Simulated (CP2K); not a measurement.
**Si2H4F2 (SMILES F[SiH2][SiH2]F): B3LYP/6-31G(d) (spherical functions)**

What is the vertical singlet–triplet gap of Si2H4F2 at B3LYP/6-31G* (spherical functions)? 

Program for the calculation: CP2K 2026.2.

4 further runs of the same task are left out: 4 set aside as unsound or not needed. Runs told in other sessions of the task aren't counted.

### 1 The structure to begin with

The species is Si2H4F2 (8 atoms), meant as a singlet with charge 0. As SMILES, `F[SiH2][SiH2]F`. The shape is that of a PBE0-D4/def2-TZVP optimisation. This is one conformer, not always the lowest.

Bond lengths: F1–Si2 1.605 Å, Si2–Si3 2.350 Å, Si3–F4 1.605 Å, Si2–H5 1.485 Å, Si2–H6 1.487 Å, Si3–H7 1.487 Å, Si3–H8 1.485 Å. Some angles: F1–Si2–Si3 110.4°, Si2–Si3–F4 110.4°, F1–Si2–H5 108.0°, F1–Si2–H6 108.1°, Si3–Si2–H5 111.7°, Si3–Si2–H6 109.2°, Si2–Si3–H7 109.2°, Si2–Si3–H8 111.7°, F4–Si3–H7 108.1°, F4–Si3–H8 108.0°.

### 2 A single-point energy at B3LYP/6-31G(d) (spherical functions)

Input file calc.inp:

```
&GLOBAL
   PROJECT_NAME calc
   RUN_TYPE ENERGY
   PRINT_LEVEL MEDIUM
&END GLOBAL

&FORCE_EVAL
   METHOD QS
   &DFT
      BASIS_SET_FILE_NAME ./6_31gs.basis
      POTENTIAL_FILE_NAME POTENTIAL
      CHARGE 0
      MULTIPLICITY 1
      &QS
         METHOD GAPW
         EPS_DEFAULT 1.0E-10
      &END QS
      &MGRID
         CUTOFF 280
         REL_CUTOFF 50
         NGRIDS 4
      &END MGRID
      &POISSON
         PERIODIC NONE
         POISSON_SOLVER MULTIPOLE
      &END POISSON
      &SCF
         SCF_GUESS ATOMIC
         EPS_SCF 1.0E-06
         MAX_SCF 40
         &OT ON
            MINIMIZER DIIS
            PRECONDITIONER FULL_ALL
         &END OT
         &OUTER_SCF
            EPS_SCF 1.0E-06
            MAX_SCF 10
         &END OUTER_SCF
      &END SCF
      &XC
         &XC_FUNCTIONAL
            &HYB_GGA_XC_B3LYP
            &END HYB_GGA_XC_B3LYP
         &END XC_FUNCTIONAL
         &HF
            FRACTION 0.2
            &SCREENING
               EPS_SCHWARZ 1.0E-10
               SCREEN_ON_INITIAL_P F
            &END SCREENING
            &INTERACTION_POTENTIAL
               POTENTIAL_TYPE COULOMB
            &END INTERACTION_POTENTIAL
            &MEMORY
               MAX_MEMORY 1050
            &END MEMORY
         &END HF
      &END XC
      &PRINT
         &MOMENTS
            PERIODIC F
            REFERENCE COM
            MAX_MOMENT 1
         &END MOMENTS
         &MO_CUBES
            NLUMO 5
            NHOMO -1
            WRITE_CUBE F
         &END MO_CUBES
         &LOWDIN ON
         &END LOWDIN
         &HIRSHFELD OFF
         &END HIRSHFELD
      &END PRINT
   &END DFT
   &SUBSYS
      &CELL
         ABC [angstrom] 10.7 10.9 9.8
         PERIODIC NONE
      &END CELL
      &COORD
         F      3.495200     6.669650     4.669100
         Si     5.072200     6.591950     4.956000
         Si     5.788600     4.354250     4.987700
         F      5.711000     3.721850     3.514800
         H      5.770100     7.378050     3.906600
         H      5.330200     7.207550     6.285200
         H      7.204800     4.299850     5.439000
         H      4.952900     3.521950     5.890400
      &END COORD
      &KIND F
         BASIS_SET 6-31Gs
         POTENTIAL ALL
         LEBEDEV_GRID 194
         RADIAL_GRID 100
      &END KIND
      &KIND Si
         BASIS_SET 6-31Gs
         POTENTIAL ALL
         LEBEDEV_GRID 194
         RADIAL_GRID 100
      &END KIND
      &KIND H
         BASIS_SET 6-31Gs
         POTENTIAL ALL
         LEBEDEV_GRID 194
         RADIAL_GRID 100
      &END KIND
   &END SUBSYS
&END FORCE_EVAL
```

Launch:

```bash
OMP_NUM_THREADS=1 cp2k.psmp -i calc.inp > calc.out 2>&1
```

The log of the run:

```text
CP2K| version string:                                       CP2K version 2026.2
[...]
 GLOBAL| Method name                                                        CP2K
[...]
 GLOBAL| Run type                                                         ENERGY
[...]
 DFT| Spin restricted Kohn-Sham (RKS) calculation                            RKS
 DFT| Multiplicity                                                             1
[...]
 DFT| Charge                                                                   0
[...]
 FUNCTIONAL| HYB_GGA_XC_B3LYP:
[...]
 QS| Method:                                                                GAPW
[...]
 QS| Density cutoff [a.u.]:                                                140.0
[...]
 QS| Relative density cutoff [a.u.]:                                        25.0
[...]
                             - Atoms:                                          8
[...]
                             - Spherical basis functions:                     72
[...]
 Number of electrons:                                                         50
[...]
     1 OT DIIS     0.15E+00    7.4     0.37274987      -753.1237828226 -7.53E+02
[...]
     3 OT DIIS     0.15E+00    2.9     0.00000090      -781.1684559966 -9.00E-09
  *** SCF run converged in     3 steps ***
[...]
  Overlap energy of the core charge distribution:               0.00000017932375
  Self energy of the core charge distribution:               -466.08948969452899
  Core Hamiltonian energy:                                   -330.80854872731510
  Hartree energy:                                             109.87924656197193
  Exchange-correlation energy:                                -16.31034555497891
  Hartree-Fock Exchange energy:                               -12.48029177642687
[...]
                     Mulliken Population Analysis
 #  Atom  Element  Kind  Atomic population                           Net charge
       1     F        1          9.396649                             -0.396649
       2     Si       2         13.424551                              0.575449
       3     Si       2         13.424591                              0.575409
       4     F        1          9.396722                             -0.396722
       5     H        3          1.082514                             -0.082514
       6     H        3          1.096373                             -0.096373
       7     H        3          1.096080                             -0.096080
       8     H        3          1.082521                             -0.082521
 # Total charge                             50.000000                  0.000000
[...]
  Dipole moment [Debye]
    X=  0.1199689E+01 Y=  0.4033493E+00 Z=  0.1276682E+01  Total=      1.7977379
[...]
 HOMO - LUMO gap [eV] :    7.291270
 ENERGY| Total FORCE_EVAL ( QS ) energy [hartree]           -781.168455996575176
[...]
```

It took 2.3 min on 1 thread of Intel Xeon Platinum 8259CL at 2.50GHz (Skylake/Cascade Lake), shared host; peak memory 0.69 GiB.

### 3 The triplet

Input file run.inp:

```
&GLOBAL
 PROJECT_NAME run
 RUN_TYPE ENERGY
 PRINT_LEVEL MEDIUM
&END GLOBAL
&FORCE_EVAL
 METHOD QUICKSTEP
 &DFT
  BASIS_SET_FILE_NAME ./6_31gs.basis
  POTENTIAL_FILE_NAME POTENTIAL
  MULTIPLICITY 3
  SPIN_POLARIZED T
  &QS
   METHOD GAPW
   EPS_DEFAULT 1.0E-10
  &END QS
  &MGRID
   CUTOFF 280
   REL_CUTOFF 50
   NGRIDS 4
  &END MGRID
  &POISSON
   PERIODIC NONE
   POISSON_SOLVER MULTIPOLE
  &END POISSON
  &SCF
   SCF_GUESS ATOMIC
   EPS_SCF 1.0E-07
   MAX_SCF 100
   ADDED_MOS 10
   &DIAGONALIZATION
    ALGORITHM STANDARD
   &END DIAGONALIZATION
   &MIXING
    METHOD DIRECT_P_MIXING
    ALPHA 0.4
   &END MIXING
  &END SCF
  &XC
   &XC_FUNCTIONAL
    &HYB_GGA_XC_B3LYP
    &END HYB_GGA_XC_B3LYP
   &END XC_FUNCTIONAL
   &HF
    FRACTION 0.2
    &SCREENING
     EPS_SCHWARZ 1.0E-10
    &END SCREENING
    &MEMORY
     MAX_MEMORY 1050
    &END MEMORY
   &END HF
  &END XC
  &PRINT
   &MOMENTS
    PERIODIC F
    REFERENCE COM
    MAX_MOMENT 1
   &END MOMENTS
   &MO ON
    ENERGIES T
    OCCUPATION_NUMBERS T
    NDIGITS 6
    &EACH
     QS_SCF 0
    &END EACH
    ADD_LAST NUMERIC
   &END MO
   &LOWDIN ON
   &END LOWDIN
   &HIRSHFELD OFF
   &END HIRSHFELD
   &MO_MOLDEN ON
    NDIGITS 8
   &END MO_MOLDEN
  &END PRINT
 &END DFT
 &SUBSYS
  &CELL
   ABC 10.7 10.9 9.8
   PERIODIC NONE
  &END CELL
  &COORD
   UNIT bohr
   F     -3.6562421     2.2786318    -0.5187298
   Si    -0.6761440     2.1318000     0.0234326
   Si     0.6776558    -2.0968401     0.0833369
   F      0.5310130    -3.2919029    -2.7000407
   H      0.6426959     3.6173137    -1.9596460
   H     -0.1885947     3.2951154     2.5352566
   H      3.3538859    -2.1996412     0.9361703
   H     -0.9015883    -3.6696592     1.7891927
  &END COORD
  &TOPOLOGY
   &CENTER_COORDINATES
   &END CENTER_COORDINATES
  &END TOPOLOGY
  &KIND F
   BASIS_SET 6-31Gs
   POTENTIAL ALL
   LEBEDEV_GRID 194
   RADIAL_GRID 100
  &END KIND
  &KIND Si
   BASIS_SET 6-31Gs
   POTENTIAL ALL
   LEBEDEV_GRID 194
   RADIAL_GRID 100
  &END KIND
  &KIND H
   BASIS_SET 6-31Gs
   POTENTIAL ALL
   LEBEDEV_GRID 194
   RADIAL_GRID 100
  &END KIND
 &END SUBSYS
&END FORCE_EVAL
```

Launch:

```bash
OMP_NUM_THREADS=1 cp2k.psmp run.inp > run.out
```

The log of the run, cut to the lines that bear on the results:

```text
CP2K| version string:                                       CP2K version 2026.2
[...]
 GLOBAL| Method name                                                        CP2K
[...]
 GLOBAL| Run type                                                         ENERGY
[...]
 DFT| Spin unrestricted (spin-polarized) Kohn-Sham calculation               UKS
 DFT| Multiplicity                                                             3
[...]
 DFT| Charge                                                                   0
[...]
 FUNCTIONAL| HYB_GGA_XC_B3LYP:
[...]
 QS| Method:                                                                GAPW
[...]
 QS| Density cutoff [a.u.]:                                                140.0
[...]
 QS| Relative density cutoff [a.u.]:                                        25.0
[...]
                             - Atoms:                                          8
[...]
                             - Spherical basis functions:                     72
[...]
 Number of electrons:                                                         26
[...]
     1 P_Mix/Diag. 0.40E+00   10.1     0.19177337      -781.3988308601 -7.81E+02
[...]
    21 DIIS/Diag.  0.54E-07    5.8     0.00000002      -780.9612674659  3.30E-12
  *** SCF run converged in    21 steps ***
[...]
  Overlap energy of the core charge distribution:               0.00000017932377
  Self energy of the core charge distribution:               -466.08948969452899
  Core Hamiltonian energy:                                   -330.85997314789137
  Hartree energy:                                             110.16172949105172
  Exchange-correlation energy:                                -16.25688075243658
  Hartree-Fock Exchange energy:                               -12.45041171383588
[...]
  Ideal and single determinant S**2 :                    2.000000       2.001908
[...]
                     Mulliken Population Analysis
 #  Atom  Element  Kind  Atomic population (alpha,beta) Net charge  Spin moment
       1     F        1         4.701287     4.617145    -0.318431     0.084142
       2     Si       2         7.195787     6.413927     0.390286     0.781861
[...]
  Dipole moment [Debye]
    X=  0.1401439E+01 Y=  0.4754842E+00 Z=  0.1491414E+01  Total=      2.1010547
 ENERGY| Total FORCE_EVAL ( QS ) energy [hartree]           -780.961267465942228
[...]
```

It took 2.2 min on 1 thread of Intel Xeon Platinum 8259CL at 2.50GHz (Skylake/Cascade Lake), shared host; peak memory 0.83 GiB.

### 4 What came out

Level: B3LYP/6-31G* (spherical functions).

| quantity | value |
| --- | --- |
| singlet: total energy | -781.16846 Eh |
| singlet: dipole moment | 1.80 D |
| singlet: HOMO energy | -8.02 eV |
| singlet: LUMO energy | -0.73 eV |
| singlet: HOMO–LUMO gap | 7.29 eV |
| triplet: total energy | -780.96127 Eh |
| triplet: dipole moment | 2.10 D |
| triplet: HOMO energy (highest over α and β) | -2.76 eV |
| triplet: ⟨S²⟩ | 2.002 |
| vertical energy of the triplet above the singlet | 5.638 eV |

At this shape the triplet lies 5.64 eV (130 kcal/mol) above the singlet.
